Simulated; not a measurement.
# GaGeO4: what a guessed cell relaxes into, part 2 of 2

Where does this trial cell of GaGeO4 go when cell and atoms are let free?

DFT PBE, scalar-relativistic, plane waves, PAW. Earlier steps stand in the parts before.

## 4. Relaxation on the finer mesh

The end of the coarse run is made exact in the group found at a tolerance of 0.06 Å and reduced to its primitive cell.

input.yaml reads:

```yaml
crystal:
  lattice:
    - [0.0, 3.6967218431, 3.6967218431]
    - [3.6967218431, 0.0, 3.6967218431]
    - [3.6967218431, 3.6967218431, 0.0]
  atoms:
    - { symbol: Ga, position: [0.0, 0.0, 0.0] }
    - { symbol: Ge, position: [0.75, 0.75, 0.75] }
    - { symbol: O, position: [0.1410640653, 0.5768078041, 0.1410640653] }
    - { symbol: O, position: [0.1410640653, 0.1410640653, 0.1410640653] }
    - { symbol: O, position: [0.5768078041, 0.1410640653, 0.1410640653] }
    - { symbol: O, position: [0.1410640653, 0.1410640653, 0.5768078041] }
basis:
  ecutwfc: 420
kpoints:
  mp_grid: { grid: [10, 10, 10] }
hamiltonian:
  xc: pbe
scf:
  occupations: { method: gaussian, width: 0.1 }
output:
  forces: true
  stress: true
  eigenvalues: true
relax:
  adjacent_minimum: "off"
  f_tol: 0.01
  max_steps: 80
  cell: { stress_tol: 0.05 }
```

Started as:

```sh
$ dft run input.yaml --threads 1 --pin off --max-ram 2560MiB --backend cpu --events-out ev --progress --plain --runs-dir out
```

Standard output:

```text
Warning: RAYON_NUM_THREADS=1 ignored (pool sized by the plan → 1); use --threads N
Engine: dft, x86_64-unknown-linux-gnu
Pseudopotentials: kind: paw
Pseudopotential: Ga, paw, valence charge 13, recommended cutoff 420 eV (normal), Ga.paw
Pseudopotential: Ge, paw, valence charge 14, recommended cutoff 420 eV (normal), Ge.paw
Pseudopotential: O, paw, valence charge 6, recommended cutoff 420 eV (normal), O.paw
Functional definition: PBE
  parameter kappa = 0.804
  parameter beta = 0.06672455060314922
  exchange = pbe_x(kappa = kappa, mu = beta*pi^2/3)
  correlation = pbe_c(beta = beta)
Crystal: 6 atoms, lattice volume = 101.037 Å³
Basis set: ecut = 420 eV, 1989 PW (Γ), exchange–correlation on 72×72×72 points (8 copies of the dense FFT grid, shifted against one another)
Bands: 32, of which v1, the nominal top of the filled ones, is band 26 counted from 1 (25 counted from 0)
Symmetry: 24 space group operations
Space group: F-43m (ITA 216), of the structure as read, at distance tolerance 4.7e-5 Å
k-points: 47 of 1000 (time reversal used)
Non-local potential: Ga, projectors of the file, l = 0: 2, l = 1: 2, l = 2: 3, l = 3: 1
Non-local potential: Ge, projectors of the file, l = 0: 2, l = 1: 2, l = 2: 3, l = 3: 1
Non-local potential: O, projectors of the file, l = 0: 2, l = 1: 2, l = 2: 1
PAW form: soft (Blöchl's): semilocal exchange-correlation on the pseudo side does not see the compensation charge
PAW one-centre angular grid: Ga, 590 points (default); XC on 64 Gauss nodes
PAW one-centre angular grid: Ge, 590 points (default); XC on 64 Gauss nodes
PAW one-centre angular grid: O, 110 points (default); XC on 64 Gauss nodes
Initial density: superposition of atomic densities (neutral atoms: chi_scale 0, normalization atom), corrected by the library's trained network
Initial wavefunctions: pseudopotential atomic-orbital guess
Functional: x = pbe(κ = 0.804, μ = 0.2195149727645171), c = pbe(β = 0.06672455060314922)
SCF iter   1: F=—  HF=-10334.720950 eV  |F-HF|=—  |Δ(HF+E_count)|=         —  Δρ=1.07e-2  dr2=1.69e-1  ethr=1.77e-3  ⟨swp⟩=5.4  Hψ=6462  notcnv=0
preconditioner: auto → LDOS  [metal: Δε(μ)=0.017 eV  Ē_g=14.855 eV  σ=0.100 eV  W_gap=0.09  n_scr=26 (ndim 8)  ℏωp=26.4 eV  f_vac=0.166  D(μ)=11.13/eV (n_scr^D=168)  β→1.0]
SCF iter   2: F=—  HF=-10334.691763 eV  |F-HF|=—  |Δ(HF+E_count)|=   2.92e-2  Δρ=6.70e-3  dr2=2.60e-2  ethr=3.31e-4  ⟨swp⟩=3.0  Hψ=3013  notcnv=0  defer=47
SCF iter   3: F=—  HF=-10334.686507 eV  |F-HF|=—  |Δ(HF+E_count)|=   5.26e-3  Δρ=2.03e-3  dr2=2.64e-3  ethr=5.10e-5  ⟨swp⟩=2.0  Hψ=2439  notcnv=0  defer=47
SCF iter   4: F=—  HF=-10334.685768 eV  |F-HF|=—  |Δ(HF+E_count)|=   7.39e-4  Δρ=8.21e-4  dr2=6.85e-4  ethr=5.18e-6  ⟨swp⟩=2.9  Hψ=2665  notcnv=0  defer=47
SCF iter   5: F=—  HF=-10334.685739 eV  |F-HF|=—  |Δ(HF+E_count)|=   2.91e-5  Δρ=3.61e-4  dr2=1.07e-4  ethr=1.34e-6  ⟨swp⟩=2.7  Hψ=2271  notcnv=0  defer=47
SCF iter   6: F=—  HF=-10334.685741 eV  |F-HF|=—  |Δ(HF+E_count)|=   2.28e-6  Δρ=1.46e-4  dr2=1.86e-5  ethr=2.09e-7  ⟨swp⟩=3.0  Hψ=2928  notcnv=0  defer=47
SCF iter   7: F=—  HF=-10334.685751 eV  |F-HF|=—  |Δ(HF+E_count)|=   9.50e-6  Δρ=3.81e-5  dr2=1.24e-6  ethr=3.64e-8  ⟨swp⟩=2.0  Hψ=2629  notcnv=0  defer=47
SCF iter   8: F=—  HF=-10334.685751 eV  |F-HF|=—  |Δ(HF+E_count)|=   3.84e-7  Δρ=1.15e-5  dr2=1.35e-7  ethr=2.43e-9  ⟨swp⟩=2.0  Hψ=2632  notcnv=0  defer=47
SCF iter   9: F=-10334.685751 eV  HF=-10334.685751 eV  |F-HF|=7.36e-9  |Δ(HF+E_count)|=   5.73e-8  Δρ=2.77e-6  dr2=8.85e-9  ethr=1.96e-10  ⟨swp⟩=9.0  Hψ=5396  notcnv=0
SCF 1 converged in 9 iterations: F = -10334.685751 eV  dr2 = 8.85e-9
relax step   1: F+E_penalty+E_count = -10334.68575126 eV  Δ(F+E_penalty+E_count) = +0.000e0 eV  max|allowed force component| = 2.054e-2 eV/Å  Δτ_max = 0.0000 Å  P = +0.266 GPa  Ω = 101.037 Å³  (9 SCF iters, dr2 threshold 1.00e-7 eV, accepted)
Crystal: 6 atoms, lattice volume = 101.522 Å³
Initial density: handed on by an earlier stage of this run
Initial wavefunctions: those handed on with the density
iter 1 solved again at ethr=8.46e-7 eV; its pass at ethr=3.10e-3 eV (dr2=4.31e-4 eV) is discarded
SCF iter   1: F=—  HF=-10334.685004 eV  |F-HF|=—  |Δ(HF+E_count)|=         —  Δρ=5.26e-4  dr2=4.62e-4  ethr=8.46e-7  ⟨swp⟩=2.7  Hψ=6734  notcnv=0
preconditioner: auto → LDOS  [metal: Δε(μ)=0.017 eV  Ē_g=14.798 eV  σ=0.100 eV  W_gap=0.10  n_scr=26 (ndim 8)  ℏωp=26.3 eV  f_vac=0.170  D(μ)=10.67/eV (n_scr^D=136)  β→1.0]
SCF iter   2: F=—  HF=-10334.684900 eV  |F-HF|=—  |Δ(HF+E_count)|=   1.04e-4  Δρ=4.22e-4  dr2=9.15e-5  ethr=8.46e-7  ⟨swp⟩=2.0  Hψ=2035  notcnv=0
SCF iter   3: F=—  HF=-10334.684902 eV  |F-HF|=—  |Δ(HF+E_count)|=   1.69e-6  Δρ=1.28e-4  dr2=1.43e-5  ethr=1.79e-7  ⟨swp⟩=2.0  Hψ=2592  notcnv=0
SCF iter   4: F=—  HF=-10334.684901 eV  |F-HF|=—  |Δ(HF+E_count)|=   8.45e-7  Δρ=7.16e-5  dr2=5.02e-6  ethr=2.80e-8  ⟨swp⟩=2.7  Hψ=2592  notcnv=0
SCF iter   5: F=—  HF=-10334.684900 eV  |F-HF|=—  |Δ(HF+E_count)|=   1.22e-6  Δρ=2.56e-5  dr2=5.22e-7  ethr=9.84e-9  ⟨swp⟩=2.0  Hψ=2221  notcnv=0
SCF iter   6: F=-10334.684900 eV  HF=-10334.684900 eV  |F-HF|=9.78e-8  |Δ(HF+E_count)|=   8.01e-8  Δρ=1.30e-5  dr2=1.17e-7  ethr=3.46e-10  ⟨swp⟩=5.0  Hψ=5784  notcnv=0
SCF 2 converged in 6 iterations: F = -10334.684900 eV  dr2 = 1.17e-7
relax step   2: F+E_penalty+E_count = -10334.68489970 eV  Δ(F+E_penalty+E_count) = +8.516e-4 eV  max|allowed force component| = 2.370e-3 eV/Å  Δτ_max = 0.0026 Å  P = +0.038 GPa  Ω = 101.522 Å³  energy of the carried Pulay correction = -1.516e-3 eV  (6 SCF iters, dr2 threshold 1.77e-7 eV, accepted)
Initial wavefunctions: pseudopotential atomic-orbital guess (no wavefunctions were taken with the density)
iter 1 solved again at ethr=2.01e-8 eV; its pass at ethr=3.10e-3 eV (dr2=1.02e-5 eV) is discarded
SCF iter   1: F=—  HF=-10334.681383 eV  |F-HF|=—  |Δ(HF+E_count)|=         —  Δρ=4.00e-4  dr2=5.00e-6  ethr=2.01e-8  ⟨swp⟩=3.0  Hψ=9866  notcnv=0
preconditioner: auto → LDOS  [metal: Δε(μ)=0.018 eV  Ē_g=14.791 eV  σ=0.100 eV  W_gap=0.10  n_scr=26 (ndim 8)  ℏωp=26.3 eV  f_vac=0.170  D(μ)=10.65/eV (n_scr^D=136)  β→1.0]
SCF iter   2: F=—  HF=-10334.686567 eV  |F-HF|=—  |Δ(HF+E_count)|=   5.18e-3  Δρ=2.48e-5  dr2=1.32e-6  ethr=9.81e-9  ⟨swp⟩=3.1  Hψ=3193  notcnv=0
SCF iter   3: F=—  HF=-10334.686564 eV  |F-HF|=—  |Δ(HF+E_count)|=   3.44e-6  Δρ=1.40e-5  dr2=1.62e-7  ethr=2.59e-9  ⟨swp⟩=2.0  Hψ=2213  notcnv=0
SCF iter   4: F=—  HF=-10334.686571 eV  |F-HF|=—  |Δ(HF+E_count)|=   7.33e-6  Δρ=9.56e-6  dr2=4.47e-8  ethr=3.17e-10  ⟨swp⟩=2.0  Hψ=2391  notcnv=0
SCF iter   5: F=—  HF=-10334.686571 eV  |F-HF|=—  |Δ(HF+E_count)|=   3.32e-8  Δρ=1.11e-6  dr2=7.57e-10  ethr=8.76e-11  ⟨swp⟩=2.0  Hψ=2406  notcnv=0
SCF iter   6: F=—  HF=-10334.686571 eV  |F-HF|=—  |Δ(HF+E_count)|=   2.71e-9  Δρ=3.46e-7  dr2=7.55e-11  ethr=1.48e-12  ⟨swp⟩=2.1  Hψ=2469  notcnv=0
SCF iter   7: F=-10334.686571 eV  HF=-10334.686571 eV  |F-HF|=1.82e-11  |Δ(HF+E_count)|=  1.56e-10  Δρ=1.04e-7  dr2=1.19e-11  ethr=1.00e-12  ⟨swp⟩=4.1  Hψ=4667  notcnv=0
SCF 3 converged in 7 iterations: F = -10334.686571 eV  dr2 = 1.19e-11
relax step   3: F+E_penalty+E_count = -10334.68657086 eV  Δ(F+E_penalty+E_count) = -1.671e-3 eV  max|allowed force component| = 2.278e-3 eV/Å  Δτ_max = 0.0000 Å  P = +0.065 GPa  Ω = 101.522 Å³  stress off target by 6.46e-2 GPa  SCF on the basis re-selected at this cell (its energy is not comparable with the rows above)  (7 SCF iters)
basis re-selected at this cell: Δ(F+E_penalty+E_count) = -1.671e-3 eV, ΔP = +0.027 GPa vs the last step (what re-selecting the basis moved, of the pressure what is left beyond the Pulay correction that the steps carried, after the strain that the cell walked since its last selection, with what the two solves' SCF thresholds leave and, on support functions, any second-order correction that the steps lacked; it is no measure of the basis error at this ecutwfc). This SCF's stress stands 6.46e-2 GPa from its target on what of the cell is left free (relax.cell.stress_tol is 5.00e-2 GPa) and its largest allowed force component is 2.28e-3 eV/Å (relax.f_tol is 1.00e-2 eV/Å): not within both, so this SCF does not close the relaxation
Crystal: 6 atoms, lattice volume = 101.640 Å³
iter 1 solved again at ethr=4.24e-8 eV; its pass at ethr=3.10e-3 eV (dr2=2.16e-5 eV) is discarded
SCF iter   1: F=—  HF=-10334.686218 eV  |F-HF|=—  |Δ(HF+E_count)|=         —  Δρ=1.18e-4  dr2=2.29e-5  ethr=4.24e-8  ⟨swp⟩=2.4  Hψ=6423  notcnv=0
preconditioner: auto → LDOS  [metal: Δε(μ)=0.018 eV  Ē_g=14.798 eV  σ=0.100 eV  W_gap=0.10  n_scr=26 (ndim 8)  ℏωp=26.3 eV  f_vac=0.170  D(μ)=10.68/eV (n_scr^D=136)  β→1.0]
SCF iter   2: F=—  HF=-10334.686231 eV  |F-HF|=—  |Δ(HF+E_count)|=   1.27e-5  Δρ=9.90e-5  dr2=4.83e-6  ethr=4.24e-8  ⟨swp⟩=2.0  Hψ=2062  notcnv=0
SCF iter   3: F=—  HF=-10334.686234 eV  |F-HF|=—  |Δ(HF+E_count)|=   3.47e-6  Δρ=2.86e-5  dr2=7.25e-7  ethr=9.47e-9  ⟨swp⟩=2.0  Hψ=2594  notcnv=0
SCF iter   4: F=—  HF=-10334.686234 eV  |F-HF|=—  |Δ(HF+E_count)|=   4.36e-8  Δρ=1.57e-5  dr2=2.42e-7  ethr=1.42e-9  ⟨swp⟩=2.7  Hψ=2585  notcnv=0
SCF iter   5: F=—  HF=-10334.686234 eV  |F-HF|=—  |Δ(HF+E_count)|=   5.78e-8  Δρ=5.71e-6  dr2=2.68e-8  ethr=4.75e-10  ⟨swp⟩=2.0  Hψ=2220  notcnv=0
SCF iter   6: F=-10334.686234 eV  HF=-10334.686234 eV  |F-HF|=5.54e-9  |Δ(HF+E_count)|=   3.88e-9  Δρ=3.01e-6  dr2=6.41e-9  ethr=2.04e-11  ⟨swp⟩=4.0  Hψ=5044  notcnv=0
SCF 4 converged in 6 iterations: F = -10334.686234 eV  dr2 = 6.41e-9
relax step   4: F+E_penalty+E_count = -10334.68623404 eV  Δ(F+E_penalty+E_count) = +3.368e-4 eV  max|allowed force component| = 8.589e-4 eV/Å  Δτ_max = 0.0006 Å  P = +0.010 GPa  Ω = 101.640 Å³  energy of the carried Pulay correction = -3.668e-4 eV  (6 SCF iters, dr2 threshold 1.04e-8 eV, accepted)
iter 1 solved again at ethr=8.54e-9 eV; its pass at ethr=3.10e-3 eV (dr2=4.36e-6 eV) is discarded
SCF iter   1: F=—  HF=-10334.686603 eV  |F-HF|=—  |Δ(HF+E_count)|=         —  Δρ=9.78e-6  dr2=2.65e-8  ethr=8.54e-9  ⟨swp⟩=3.0  Hψ=10102  notcnv=0
preconditioner: auto → LDOS  [metal: Δε(μ)=0.018 eV  Ē_g=14.799 eV  σ=0.100 eV  W_gap=0.10  n_scr=26 (ndim 8)  ℏωp=26.3 eV  f_vac=0.170  D(μ)=10.67/eV (n_scr^D=136)  β→1.0]
SCF iter   2: F=—  HF=-10334.686620 eV  |F-HF|=—  |Δ(HF+E_count)|=   1.76e-5  Δρ=3.44e-6  dr2=6.11e-9  ethr=5.19e-11  ⟨swp⟩=2.0  Hψ=2719  notcnv=0
SCF iter   3: F=—  HF=-10334.686620 eV  |F-HF|=—  |Δ(HF+E_count)|=   1.51e-9  Δρ=1.45e-6  dr2=9.53e-10  ethr=1.20e-11  ⟨swp⟩=2.0  Hψ=2695  notcnv=0
SCF iter   4: F=-10334.686620 eV  HF=-10334.686620 eV  |F-HF|=1.27e-11  |Δ(HF+E_count)|=  5.22e-10  Δρ=2.48e-7  dr2=3.77e-11  ethr=1.00e-12  ⟨swp⟩=3.7  Hψ=5965  notcnv=0
SCF 5 converged in 4 iterations: F = -10334.686620 eV  dr2 = 3.77e-11
relax step   5: F+E_penalty+E_count = -10334.68662036 eV  Δ(F+E_penalty+E_count) = -3.863e-4 eV  max|allowed force component| = 8.856e-4 eV/Å  Δτ_max = 0.0000 Å  P = +0.013 GPa  Ω = 101.640 Å³  stress off target by 1.29e-2 GPa  SCF on the basis re-selected at this cell (its energy is not comparable with the rows above)  (4 SCF iters)
basis re-selected at this cell: Δ(F+E_penalty+E_count) = -3.863e-4 eV, ΔP = +0.003 GPa vs the last step (what re-selecting the basis moved, of the pressure what is left beyond the Pulay correction that the steps carried, after the strain that the cell walked since its last selection, with what the two solves' SCF thresholds leave and, on support functions, any second-order correction that the steps lacked; it is no measure of the basis error at this ecutwfc). This SCF's stress stands 1.29e-2 GPa from its target on what of the cell is left free (relax.cell.stress_tol is 5.00e-2 GPa) and its largest allowed force component is 8.86e-4 eV/Å (relax.f_tol is 1.00e-2 eV/Å): within both
SCF converged after 4 iterations
Free energy (F): -10334.686620 eV
Harris-Foulkes:  -10334.686620 eV  (|F-HF|=1.27e-11)
Internal energy: -10334.633265 eV  (E = F + TS)
E sigma→0 (E₀):  -10334.659943 eV
Entropy (-TS):   -0.053355 eV (-8.893 meV/atom)
Fermi energy:    2.971043 eV
--- Per-component energies (eV) ---
  E_band       = -432.251862
  E_kinetic    = 901.332293
  E_local      = -6759.123112  (includes V_loc(G=0)·N_el)
  E_nonlocal   = 1033.741607
  E_hartree    = 2864.249931
  E_xc         = -429.725704
  E_vxc        = -485.251645  (∫ρ·V_xc dr)
  E_paw        = -4631.225664  (= ΣΔE_a)
  E_vpaw       = -851.460390  (= ΣTr[D̂ρ^β])
  E_aug_tail   = 0.009291  (compensation charges beyond the density's cutoff)
  E_ewald      = -3313.891908
  E_smearing   = -0.053355  (= −TS)
  E_closure    = -0.000000  (closes the sum)
  Σ components = -10334.686620   (vs F -10334.686620, Δ=0.00e0)
--- Forces (eV/Å), atoms counted from 1 ---
  atom   1  Ga     0.00000000     0.00000000    -0.00000000
  atom   2  Ge    -0.00000000     0.00000000     0.00000000
  atom   3  O     -0.00088555     0.00088555    -0.00088555
  atom   4  O      0.00088555     0.00088555     0.00088555
  atom   5  O      0.00088555    -0.00088555    -0.00088555
  atom   6  O     -0.00088555    -0.00088555     0.00088555
  max |Σ_I F_I| component: 2.31e-16 eV/Å
--- Stress (GPa, compression-positive) ---
        0.012858       0.000000       0.000000
        0.000000       0.012858       0.000000
        0.000000      -0.000000       0.012858
  P = ⅓ Tr σ = 0.0129 GPa (0.129 kbar)
--- Band table (eV; the first three rows and the last of 47) ---
  k-point 0: bands = ["-23.0827", "-23.0827", "-23.0827", "-23.0765", "-23.0765", "-15.1190", "-13.7380", "-13.7380", "-13.7380", "-9.9364", "-9.9364", "-9.4916", "-9.4916", "-9.4916", "-4.7559", "-3.2181", "-0.7236", "-0.7236", "-0.7236", "0.9917", "0.9917", "3.0404", "3.0404", "3.0404", "3.0879", "3.0879", "3.0879", "4.7587", "4.7587", "4.7587", "9.2868", "11.3164"]
  k-point 1: bands = ["-23.0827", "-23.0827", "-23.0827", "-23.0765", "-23.0765", "-15.0975", "-13.7606", "-13.7382", "-13.7382", "-9.9364", "-9.9364", "-9.5188", "-9.4938", "-9.4938", "-4.7462", "-3.1696", "-0.6826", "-0.6826", "-0.6545", "0.9753", "0.9753", "2.9375", "2.9575", "2.9575", "3.0410", "3.0983", "3.0983", "4.6735", "4.8027", "4.8027", "9.4684", "11.1678"]
  k-point 2: bands = ["-23.0827", "-23.0827", "-23.0827", "-23.0766", "-23.0766", "-15.0374", "-13.8235", "-13.7386", "-13.7386", "-9.9361", "-9.9361", "-9.5883", "-9.4995", "-9.4995", "-4.7281", "-3.0255", "-0.5716", "-0.5716", "-0.4652", "0.9453", "0.9453", "2.5320", "2.7293", "2.7293", "3.0432", "3.1234", "3.1234", "4.4822", "4.9166", "4.9166", "9.8804", "11.0468"]
  k-point 46: bands = ["-23.0828", "-23.0826", "-23.0826", "-23.0767", "-23.0765", "-14.6883", "-14.1708", "-13.7463", "-13.7458", "-9.9373", "-9.9331", "-9.7927", "-9.5603", "-9.5389", "-4.7905", "-1.4165", "-1.2432", "0.1940", "0.8192", "0.8714", "0.9992", "1.1196", "1.3058", "2.2491", "2.6123", "2.7306", "2.9481", "4.7892", "5.1199", "5.2562", "10.7480", "11.2017"]
--- Relaxed structure (3 steps of the walk, 3 accepted, 2 SCFs on fresh bases) ---
  F+E_penalty+E_count = -10334.68662036 eV   max|allowed force component| = 8.856e-4 eV/Å   (the final SCF, on the basis selected at the relaxed cell)
  cell:  # Å, volume = 101.6396 Å³
    - [-1.6305190505265886e-33, 3.7040571796593076, 3.7040571796593076]
    - [3.7040571796593076, -2.8024546180925743e-33, 3.7040571796593076]
    - [3.7040571796593076, 3.7040571796593076, -5.6558629565141044e-33]
  atoms:
    - { symbol: Ga, position: [2.199655975961188e-20, 1.222031097756306e-20, -4.154905732371138e-20] }
    - { symbol: Ge, position: [0.7499999999999999, 0.7499999999999999, 0.7499999999999999] }
    - { symbol: O, position: [0.14081616410219264, 0.5775515076934218, 0.14081616410219266] }
    - { symbol: O, position: [0.14081616410219264, 0.14081616410219264, 0.14081616410219264] }
    - { symbol: O, position: [0.5775515076934218, 0.14081616410219264, 0.14081616410219266] }
    - { symbol: O, position: [0.14081616410219264, 0.14081616410219264, 0.5775515076934218] }
```

Run time: 2 min. Hardware: 1 thread of Intel Xeon at 2.50GHz (Skylake/Cascade Lake), shared host; peak memory 0.46 GiB.

Relaxation path:

| step | energy from step 1 (eV/cell) | largest force component (eV/Å) | pressure (GPa) | volume (Å³) |
| --- | --- | --- | --- | --- |
| 1 | 0.0000 | 0.0205 | 0.27 | 101.04 |
| 2 | 0.0009 | 0.0024 | 0.04 | 101.52 |
| 3 | -0.0008 | 0.0023 | 0.06 | 101.52 |
| 4 | -0.0005 | 0.0009 | 0.01 | 101.64 |
| 5 | -0.0009 | 0.0009 | 0.01 | 101.64 |

Step 1 is the start. Steps 3, 5 each repeat the geometry before them on a plane-wave basis chosen anew, so the energy can jump there without any move.

Lengths and angles in the start's conventional setting:

|  | before | after | change |
| --- | --- | --- | --- |
| a (Å) | 7.393 | 7.408 | +0.2 % |
| b (Å) | 7.393 | 7.408 | +0.2 % |
| c (Å) | 7.393 | 7.408 | +0.2 % |
| volume (Å³/atom) | 16.84 | 16.94 | +0.6 % |
| shortest distance (Å) | 1.806 | 1.807 | 0.0 % |
| space group (0.01 Å) | F-43m | F-43m | same |

Forces and stress were held to the start's 24 operations: a distortion of lower symmetry was not tested.

## 5. Outcome

The summary covers parts 1 to 2. Changes of volume or cell count from the first structure of part 1.

| quantity | value |
| --- | --- |
| symmetry at the end (tolerance 0.05 Å) | space group F-43m (No. 216) |
| conventional cell | a = 7.408 Å, b = 7.408 Å, c = 7.408 Å, α = 90.00°, β = 90.00°, γ = 90.00° |
| volume | 16.94 Å³/atom |
| energy over the elements (uncorrected; H, N, O, F and Cl as molecules) | +0.54 eV/atom |
| gap on the mesh | none (metal) |

The space group F-43m (No. 216) is kept, and the volume per atom grows by 25.8 % from the first guess. With a positive formation energy it can't be a ground state. No finished test with a distortion of lower symmetry is shown, so the end may be a saddle point. Spin polarisation is off in the runs that give these values; a magnetic solution could lie lower.
